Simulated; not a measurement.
**Ta4W: properties of a relaxed candidate**

The task, for Ta4W: see whether it has a gap, which orbitals make up the states near it and how charge is shared, tighten the relaxation, test it by its phonons and see how the gap depends on the functional.

Program: an electronic-structure code. Level of theory: DFT PBE, scalar-relativistic, plane waves, PAW, unless a step names another level. These are calculated values, not measurements.

4 further runs of the same task are left out: 2 that didn't finish, 2 set aside as unsound or not needed.

**1. The system as given**

Symmetry: I4/mmm, No. 139, tetragonal system. Conventional cell: a = 3.279 Å, b = 3.279 Å, c = 16.540 Å, α = 90.00°, β = 90.00°, γ = 90.00°. Ta (site symmetry 4mm) has 4 W at 2.81 Å and 10 Ta at 2.88 to 3.38 Å as nearest neighbours. Ta (site symmetry 4mm) has 13 Ta at 2.86 to 3.38 Å and 1 W at 3.30 Å as nearest neighbours. Around W (site symmetry 4/mmm) lie 8 Ta at 2.81 Å.

As a file:

```cif
data_structure
_symmetry_space_group_name_H-M 'I4/mmm'
_symmetry_Int_Tables_number 139
_cell_length_a 3.2790
_cell_length_b 3.2790
_cell_length_c 16.5404
_cell_angle_alpha 90.000
_cell_angle_beta 90.000
_cell_angle_gamma 90.000
_cell_volume 177.84
loop_
_atom_site_label
_atom_site_type_symbol
_atom_site_symmetry_multiplicity
_atom_site_Wyckoff_symbol
_atom_site_fract_x
_atom_site_fract_y
_atom_site_fract_z
_atom_site_occupancy
Ta1 Ta 4 e 0.50000 0.50000 0.09619 1
Ta2 Ta 4 e 0.00000 0.00000 0.19960 1
W1 W 2 a 0.00000 0.00000 0.00000 1
```

The cell was relaxed beforehand at this level, from a generated guess; it needn't be the stable form of this composition. At a tolerance of 0.05 Å it has space group I4/mmm (No. 139); it has 17.78 Å³/atom, an uncorrected energy of -0.04 eV/atom over the elements.

**2. Bands, states and charges**

Input file input.yaml:

```yaml
crystal:
  lattice:
    - [-1.6394818, 1.6394818, 8.2702159]
    - [1.6394818, -1.6394818, 8.2702159]
    - [1.6394818, 1.6394818, -8.2702159]
  atoms:
    - { symbol: Ta, position: [0.596189, 0.596189, 0.0] }
    - { symbol: Ta, position: [0.199596, 0.199596, 0.0] }
    - { symbol: Ta, position: [0.800404, 0.800404, 0.0] }
    - { symbol: Ta, position: [0.403811, 0.403811, 0.0] }
    - { symbol: W, position: [0.0, 0.0, 0.0] }
basis:
  ecutwfc: 420
kpoints:
  mp_grid: { grid: [16, 16, 16] }
  band_path:
    path:
      - [[0.0, 0.0, 0.0], [0.0, 0.0, 0.5], [0.25, 0.25, 0.25], [0.0, 0.5, 0.0], [0.0, 0.0, 0.0], [0.5, 0.5, -0.5], [0.2598247, 0.7401753, -0.2598247]]
      - [[-0.2598247, 0.2598247, 0.2598247], [0.0, 0.0, 0.0]]
      - [[0.0, 0.0, 0.5], [-0.01964941, 0.01964941, 0.5]]
      - [[0.5, 0.5, -0.01964941], [0.5, 0.5, -0.5]]
    npoints: 14
hamiltonian:
  xc: pbe
scf:
  occupations: { method: gaussian, width: 0.1 }
  n_extra_bands: 12
output:
  forces: true
  stress: true
  eigenvalues: true
  populations: true
  dos: { projected: true, de: 0.02, nscf_kmesh: { grid: [20, 20, 20] } }
  bader: true
  write_density: true
  write_potential: true
  elf: true
  volumetric_format: npy
```

The run is started by

```
> dft run input.yaml --threads 1 --pin off --max-ram 3072MiB --backend cpu --events-out ev --progress --plain --runs-dir out
```

The program printed:

```text
Warning: RAYON_NUM_THREADS=1 ignored (pool sized by the plan → 1); use --threads N
basis.fft_grid_basis auto: the FFT boxes are laid along the combinations [[1, -1, 0], [0, 1, 0], [1, 0, 1]] of the cell's own vectors, 4.637, 8.589 and 3.279 Å long. The dense box has 32×60×24 points. Along the cell's own vectors, as sized, it would have 60×60×60, 4.69 times as many. Of the 16 symmetry operations that the crystal satisfies within crystal.symmetry.tolerance (time reversal apart; of a slab, those that keep its plane) the dense box along the cell's own vectors carries 16, and the one as laid loses 14 of those. basis.fft_grid_basis: typed keeps the cell's own vectors: state it where this run's energies or levels are differenced outside the engine with another run's, or held beside a run that keeps those vectors. Those combinations have planes normal to reciprocal vector 3, as the cell's own vectors have. Each planar average written beside output.write_density, output.write_potential has a row for each plane of the box: 24. The volumetric files lie along those combinations, not along the cell's own vectors: a cube or XSF file states them, and fields.json those of NumPy files.
scf.n_extra_bands = 12 over 33 filled bands (N_el = 66.0): the run solves 45 bands
Engine: dft, aarch64-unknown-linux-gnu
Pseudopotentials: kind: paw
Pseudopotential: Ta, paw, valence charge 13, recommended cutoff 420 eV (normal), Ta.paw
Pseudopotential: W, paw, valence charge 14, recommended cutoff 420 eV (normal), W.paw
Functional definition: PBE
  parameter kappa = 0.804
  parameter beta = 0.06672455060314922
  exchange = pbe_x(kappa = kappa, mu = beta*pi^2/3)
  correlation = pbe_c(beta = beta)
Crystal: 5 atoms, lattice volume = 88.918 Å³
Basis set: ecut = 420 eV, 1775 PW (Γ), FFT grids on a1−a2, a2, a1+a3, exchange–correlation on 64×120×48 points (8 copies of the dense FFT grid, shifted against one another)
Bands: 45, of which v1, the nominal top of the filled ones, is band 33 counted from 1 (32 counted from 0)
Symmetry: 16 space group operations
Space group: I4/mmm (ITA 139), of the structure as read, at distance tolerance 4.5e-5 Å
k-points: 349 of 4096
Non-local potential: Ta, projectors of the file, l = 0: 3, l = 1: 2, l = 2: 2, l = 3: 1
Non-local potential: W, projectors of the file, l = 0: 3, l = 1: 2, l = 2: 2, l = 3: 1
PAW form: soft (Blöchl's): semilocal exchange-correlation on the pseudo side does not see the compensation charge
PAW one-centre angular grid: Ta, 590 points (default); XC on 64 Gauss nodes
PAW one-centre angular grid: W, 590 points (default); XC on 64 Gauss nodes
Initial density: superposition of atomic densities (neutral atoms: chi_scale 0, normalization atom), corrected by the library's trained network
Initial wavefunctions: pseudopotential atomic-orbital guess
Functional: x = pbe(κ = 0.804, μ = 0.2195149727645171), c = pbe(β = 0.06672455060314922)
SCF iter   1: F=—  HF=-50114.048123 eV  |F-HF|=—  |Δ(HF+E_count)|=         —  Δρ=8.03e-3  dr2=5.28e-1  ethr=1.77e-3  ⟨swp⟩=4.9  Hψ=59206  notcnv=0  defer=234
preconditioner: auto → Kerker (q_TF=auto, 2.596 Å⁻¹)  [metal: Δε(μ)=0.003 eV  Ē_g=5.382 eV  σ=0.100 eV  W_gap=0.01  n_scr=22 (ndim 8)  ℏωp=20.1 eV  f_vac=0.000  D(μ)=5.87/eV (n_scr^D=60)]
SCF iter   2: F=—  HF=-50114.029766 eV  |F-HF|=—  |Δ(HF+E_count)|=   1.84e-2  Δρ=4.45e-3  dr2=1.68e-1  ethr=7.99e-4  ⟨swp⟩=1.0  Hψ=18503  notcnv=0  defer=471
SCF iter   3: F=—  HF=-50114.021189 eV  |F-HF|=—  |Δ(HF+E_count)|=   8.58e-3  Δρ=5.83e-4  dr2=3.26e-4  ethr=2.55e-4  ⟨swp⟩=1.2  Hψ=14193  notcnv=0  defer=471
SCF iter   4: F=—  HF=-50114.021109 eV  |F-HF|=—  |Δ(HF+E_count)|=   8.03e-5  Δρ=9.90e-5  dr2=1.60e-5  ethr=4.95e-7  ⟨swp⟩=2.0  Hψ=18282  notcnv=0  defer=471
SCF iter   5: F=—  HF=-50114.021106 eV  |F-HF|=—  |Δ(HF+E_count)|=   2.56e-6  Δρ=1.73e-5  dr2=7.80e-7  ethr=2.42e-8  ⟨swp⟩=2.1  Hψ=17850  notcnv=0  defer=491
SCF iter   6: F=-50114.021106 eV  HF=-50114.021106 eV  |F-HF|=6.72e-9  |Δ(HF+E_count)|=   6.34e-8  Δρ=3.69e-6  dr2=1.33e-8  ethr=1.52e-10  ⟨swp⟩=13.4  Hψ=101038  notcnv=0
SCF 1 converged in 6 iterations: F = -50114.021106 eV  dr2 = 1.33e-8
NSCF: frozen V_eff on 130 k-points
NSCF: frozen V_eff on 641 k-points
SCF converged after 6 iterations
Free energy (F): -50114.021106 eV
Harris-Foulkes:  -50114.021106 eV  (|F-HF|=6.72e-9)
Internal energy: -50113.992397 eV  (E = F + TS)
E sigma→0 (E₀):  -50114.006752 eV
Entropy (-TS):   -0.028709 eV (-5.742 meV/atom)
Fermi energy:    18.951033 eV
--- Per-component energies (eV) ---
  E_band       = -517.880433
  E_kinetic    = 1912.141803
  E_local      = -2874.521750  (includes V_loc(G=0)·N_el)
  E_nonlocal   = 60.228586
  E_hartree    = 1007.828761
  E_xc         = -1140.237590
  E_vxc        = -1054.297853  (∫ρ·V_xc dr)
  E_paw        = -42149.142002  (= ΣΔE_a)
  E_vpaw       = -577.090200  (= ΣTr[D̂ρ^β])
  E_aug_tail   = 0.000517  (compensation charges beyond the density's cutoff)
  E_ewald      = -6930.290723
  E_smearing   = -0.028709  (= −TS)
  E_closure    = 0.000000  (closes the sum)
  Σ components = -50114.021106   (vs F -50114.021106, Δ=0.00e0)
--- Forces (eV/Å), atoms counted from 1 ---
  atom   1  Ta    -0.00000000    -0.00000000     0.00401969
  atom   2  Ta    -0.00000000    -0.00000000     0.00193109
  atom   3  Ta     0.00000000    -0.00000000    -0.00193109
  atom   4  Ta     0.00000000    -0.00000000    -0.00401969
  atom   5  W      0.00000000     0.00000000    -0.00000000
  max |Σ_I F_I| component: 1.73e-18 eV/Å
--- Stress (GPa, compression-positive) ---
       -0.046835      -0.000000       0.000000
       -0.000000      -0.046835      -0.000000
        0.000000      -0.000000       0.022682
  P = ⅓ Tr σ = -0.0237 GPa (-0.237 kbar)
--- Band table (eV; the first three rows and the last of 349) ---
  k-point 0: bands = ["-54.1581", "-48.1249", "-48.0896", "-48.0304", "-47.9577", "-18.4417", "-18.3830", "-18.3830", "-14.9391", "-14.7964", "-14.7964", "-14.7369", "-14.6070", "-14.5996", "-14.5996", "-14.3932", "-14.3932", "-14.1995", "-14.1656", "-14.1656", "10.9273", "13.8739", "14.0114", "15.2104", "15.4417", "15.6902", "15.7123", "18.9680", "19.0316", "19.1341", "19.1341", "19.3063", "19.7213", "19.7213", "19.7641", "19.7641", "20.9633", "21.4979", "22.6725", "22.6810", "22.9551", "22.9551", "23.1503", "23.1503", "23.7057"]
  k-point 1: bands = ["-54.1577", "-48.1216", "-48.0880", "-48.0305", "-47.9599", "-18.4422", "-18.3891", "-18.3879", "-14.9337", "-14.8271", "-14.8095", "-14.7107", "-14.7028", "-14.6086", "-14.5079", "-14.3992", "-14.3925", "-14.1943", "-14.1916", "-14.1677", "11.1024", "13.9518", "14.0833", "15.3176", "15.5463", "15.8001", "15.8163", "18.5125", "18.6110", "19.0071", "19.0221", "19.2855", "19.6326", "19.7208", "20.0920", "20.2234", "21.5539", "21.8116", "21.8886", "22.0419", "22.5224", "22.6770", "23.0144", "23.2047", "23.6575"]
  k-point 2: bands = ["-54.1564", "-48.1124", "-48.0835", "-48.0308", "-47.9663", "-18.4428", "-18.4067", "-18.4024", "-14.9296", "-14.8782", "-14.8467", "-14.7694", "-14.6670", "-14.6343", "-14.4639", "-14.4161", "-14.3896", "-14.2426", "-14.1878", "-14.1739", "11.6048", "14.1936", "14.3087", "15.6328", "15.8428", "16.1118", "16.1219", "18.0179", "18.1407", "18.4602", "18.6231", "19.0213", "19.4335", "19.9979", "20.2454", "20.4352", "20.8751", "20.9778", "22.1701", "22.7020", "22.7040", "23.0067", "23.1842", "23.3577", "23.5730"]
  k-point 348: bands = ["-54.1581", "-48.1225", "-48.0941", "-48.0276", "-47.9584", "-18.4418", "-18.3830", "-18.3830", "-14.8965", "-14.8589", "-14.7907", "-14.7907", "-14.6129", "-14.6129", "-14.4676", "-14.3827", "-14.3827", "-14.2594", "-14.1684", "-14.1684", "11.6573", "11.9241", "14.9448", "14.9717", "15.8607", "15.8838", "16.6916", "17.0754", "19.1027", "19.1027", "19.4278", "19.5212", "19.5212", "20.3419", "20.7211", "20.7211", "20.9208", "20.9208", "21.3477", "21.4325", "22.8637", "22.8783", "23.0401", "23.1531", "23.5357"]
--- Löwdin populations: 5 sites ---
  site symbol       q [e]
     0     Ta     12.8883
     1     Ta     12.9286
     2     Ta     12.9286
     3     Ta     12.8883
     4      W     13.8909
  spilling = 0.007202 (of n_electrons = 66.000000)
--- Bader charges: 5 sites ---
  site symbol  charge [e]  shift [e]
     0     Ta      0.3312     0.0000
     1     Ta      0.0089     0.0000
     2     Ta      0.0089     0.0000
     3     Ta      0.3312     0.0000
     4      W     -0.6801     0.0001
  estimated error of the sums over rays = 7.3e-4 e
```

Wall time 4.4 min (1 thread of Arm Neoverse V2, shared host); peak memory 1.7 GiB.

Per atom:

```csv
atom,Löwdin electrons,Bader charge (e),Bader volume (Å³)
Ta1,12.89,+0.33,16.7
Ta2,12.93,+0.01,18.1
Ta3,12.93,+0.01,18.1
Ta4,12.89,+0.33,16.7
W5,13.89,-0.68,19.4
```

The Löwdin counts miss 0.48 of the 66 electrons, which the atomic orbitals do not span, so they are no charges.


```tsv
point	band 29	band 30	band 31	band 32	band 33	band 34	band 35	band 36
Γ	0.08	0.18	0.18	0.35	0.77	0.77	0.81	0.81
X	-1.68	-1.64	-0.87	-0.81	0.56	0.66	1.58	3.18
P	-1.41	-1.35	-1.35	-0.16	-0.16	1.29	1.29	3.18
N	-0.99	-0.79	-0.23	-0.07	0.33	0.75	1.29	1.45
Γ	0.08	0.18	0.18	0.35	0.77	0.77	0.81	0.81
M	0.15	0.15	0.48	0.57	0.57	1.39	1.77	1.77
S	-0.90	-0.74	-0.45	-0.33	0.84	0.91	1.14	1.25
S0	-0.90	-0.74	-0.45	-0.33	0.84	0.91	1.14	1.25
Γ	0.08	0.18	0.18	0.35	0.77	0.77	0.81	0.81
X	-1.68	-1.64	-0.87	-0.81	0.56	0.66	1.58	3.18
R	-1.61	-1.56	-0.87	-0.82	0.51	0.62	1.52	3.17
G	-1.61	-1.56	-0.87	-0.82	0.51	0.62	1.52	3.17
M	0.15	0.15	0.48	0.57	0.57	1.39	1.77	1.77
```

States per cell in windows of 1 eV, from dos.tsv and pdos.tsv (zero at the Fermi level):

```
from  to  total  Ta 6s  Ta 5d  W 5d
  -8  -7   0.22   0.16   0.00  0.00
  -7  -6   0.47   0.32   0.02  0.00
  -6  -5   0.83   0.50   0.10  0.03
  -5  -4   2.39   0.80   0.96  0.33
  -4  -3   4.27   0.68   2.47  0.88
  -3  -2   3.15   0.20   2.15  0.67
  -2  -1   7.20   0.10   5.05  1.84
  -1   0   7.53   0.44   5.29  1.28
   0   1   3.09   0.17   2.10  0.43
   1   2   2.12   0.06   1.61  0.30
   2   3   4.19   0.07   3.10  0.88
   3   4   6.12   0.08   4.24  1.60
```

The solved bands begin to run out at 4.2 eV, so nothing above is shown.

A further 40 or so states lie below the table's range.

Axes a, b and c in the maps are those of this run's conventional cell (a, b, c = 3.279, 3.279, 16.540 Å).

Density in a lattice plane of the grid's cell (edges 3.28 and 16.54 Å, at 0.000 of the third edge), which holds Ta and W.

Ten even steps from ' ' (0.22 e/Å³) to '@' (4.06 e/Å³):
```
--..      ..
            
--..      ..
##%%      %%
::..      ..
            
::          
%%%%      %%
==..      ..
            
==..      ..
%%%%      %%
::          
            
::..      ..
##%%      %%
--..      ..
            
--..      ..
%%@@      @@
```
Columns run along the first of these edges and rows up along the second, over one cell in 6 and 20 even steps from the bottom left corner. Atoms in the plane (fractional): Ta at (0.00, 0.60), Ta at (0.00, 0.20), Ta at (0.00, 0.80), Ta at (0.00, 0.40), W at (0.00, 0.00).

ELF in the same plane.

Ten even steps from ' ' (0.00) to '@' (0.67):
```
**==++##++==
++####++####
##==++%%++==
  @@::**::@@
**==++%%++==
**####**####
++--++%%++--
  @@::++::@@
%%++==##==++
==**##**##**
%%++==##==++
  @@::++::@@
++--++%%++--
**####**####
**==++%%++==
  @@::**::@@
##==++%%++==
++####++####
**==++##++==
  @@::**::@@
```
Columns run along the first of these edges and rows up along the second, over one cell in 6 and 20 even steps from the bottom left corner. Atoms in the plane (fractional): Ta at (0.00, 0.60), Ta at (0.00, 0.20), Ta at (0.00, 0.80), Ta at (0.00, 0.40), W at (0.00, 0.00).

Both are smooth fields of the valence electrons: close to the nuclei they are not physical.

Outside the cores ELF peaks at 0.58 between the atoms, 1.8 Å from Ta.

**3. Changed: dispersion d3bjatm, ecutwfc left out**

Input file input.yaml:

```yaml
crystal:
  lattice:
    - [-1.6394818, 1.6394818, 8.2702159]
    - [1.6394818, -1.6394818, 8.2702159]
    - [1.6394818, 1.6394818, -8.2702159]
  atoms:
    - { symbol: Ta, position: [0.596189, 0.596189, 0.0] }
    - { symbol: Ta, position: [0.199596, 0.199596, 0.0] }
    - { symbol: Ta, position: [0.800404, 0.800404, 0.0] }
    - { symbol: Ta, position: [0.403811, 0.403811, 0.0] }
    - { symbol: W, position: [0.0, 0.0, 0.0] }
kpoints:
  mp_grid: { grid: [16, 16, 16] }
hamiltonian:
  xc: pbe
  dispersion: d3bjatm
scf:
  occupations: { method: gaussian, width: 0.1 }
output:
  forces: true
  eigenvalues: true
  stress: true
```

The run is started by

```
> dft run input.yaml --threads 1 --pin off --max-ram 3072MiB --backend cpu --events-out ev --progress --plain --runs-dir out
```

The program printed (excerpt; [...] marks lines left out):

```text
Warning: RAYON_NUM_THREADS=1 ignored (pool sized by the plan → 1); use --threads N
[...]
Pseudopotentials: kind: paw
Pseudopotential: Ta, paw, valence charge 13, recommended cutoff 420 eV (normal), Ta.paw
Pseudopotential: W, paw, valence charge 14, recommended cutoff 420 eV (normal), W.paw
Functional definition: PBE
[...]
Crystal: 5 atoms, lattice volume = 88.918 Å³
[...]
  atom   2  Ta    -0.00000000    -0.00000000    -0.00025472
  atom   3  Ta     0.00000000     0.00000000     0.00025472
  atom   4  Ta     0.00000000    -0.00000000    -0.00186043
  atom   5  W      0.00000000    -0.00000000     0.00000000
[...]
--- Stress (GPa, compression-positive) ---
       -5.014212      -0.000000       0.000000
       -0.000000      -5.014212       0.000000
        0.000000      -0.000000      -4.943738
  P = ⅓ Tr σ = -4.9907 GPa (-49.907 kbar)
--- Band table (eV; the first three rows and the last of 349) ---
[...]
```

Run time: 50 s. Hardware: 1 thread of Arm Neoverse V2, shared host; peak memory 0.97 GiB.

```csv
run,ending,energy change,pressure (GPa),gap (eV),force (eV/Å),cycles,time
step 2,converged,0,0.0,0.00,0.00,6,4.4 min
variant,converged,-592.6 meV/atom (offset of the dispersion model),-5.0,0.00,0.00,6,50 s
```

Changing the dispersion term moves the energy by -592.6 meV/atom, and the pressure goes from 0.0 to -5.0 GPa. The dispersion term adds attraction between atoms and pulls the pressure down.

(Part 1 of 3 ends here.)
